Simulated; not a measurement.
# Ca2Co: the cost of one run

Computed with an electronic-structure code (DFT PBE, scalar-relativistic, plane waves, PAW, unless a step's input says otherwise).

### Step 1. The system as given

Symmetry: Fm-3m, No. 225, cubic system. The conventional cell has a = 7.638 Å, b = 7.638 Å, c = 7.638 Å, α = 90.00°, β = 90.00°, γ = 90.00°. Around Ca (site symmetry -43m) lie 4 Pb at 3.31 Å. Pb (site symmetry m-3m) is surrounded by 8 Ca at 3.31 Å.

As a file:

```xyz
3
Lattice="0.0000 3.8190 3.8190 3.8190 0.0000 3.8190 3.8190 3.8190 0.0000" Properties=species:S:1:pos:R:3 pbc="T T T"
Ca    5.7285    5.7285    5.7285
Ca    1.9095    1.9095    1.9095
Pb    0.0000    0.0000    0.0000
```

It goes back to an entry of the Materials Project, which need not be the stable form.

This cell was relaxed beforehand with the same method: volume 37.13 Å³/atom, gap on the mesh 0.65 eV.

### Step 2. Swap Pb → Co

The start of Ca2Co: fractional positions of relaxed Ca2Pb, cell scaled by 0.972, a guess from tabulated radii. Atoms that may carry a moment start with parallel spins.

### Step 3. Probe: one point at the start (Ca2Co)

File input.yaml:

```yaml
crystal:
  lattice:
    - [0.0, 3.7119768516, 3.7119768516]
    - [3.7119768516, 0.0, 3.7119768516]
    - [3.7119768516, 3.7119768516, 0.0]
  atoms:
    - { symbol: Ca, position: [0.75, 0.75, 0.75] }
    - { symbol: Ca, position: [0.25, 0.25, 0.25] }
    - { symbol: Co, position: [0.0, 0.0, 0.0], spin: 3.0 }
basis:
  ecutwfc: 420
kpoints:
  mp_grid: { grid: [4, 4, 4] }
hamiltonian:
  xc: pbe
scf:
  occupations: { method: gaussian, width: 0.1 }
  lower_state_search: "off"
output:
  forces: true
  stress: true
  eigenvalues: true
  populations: true
magnetization:
  spin_polarized: true
```

Q: Estimate wall time and peak memory on 1 thread of an x86-64 CPU, shared host.

About 2.4 s, with a peak of 0.39 GiB.
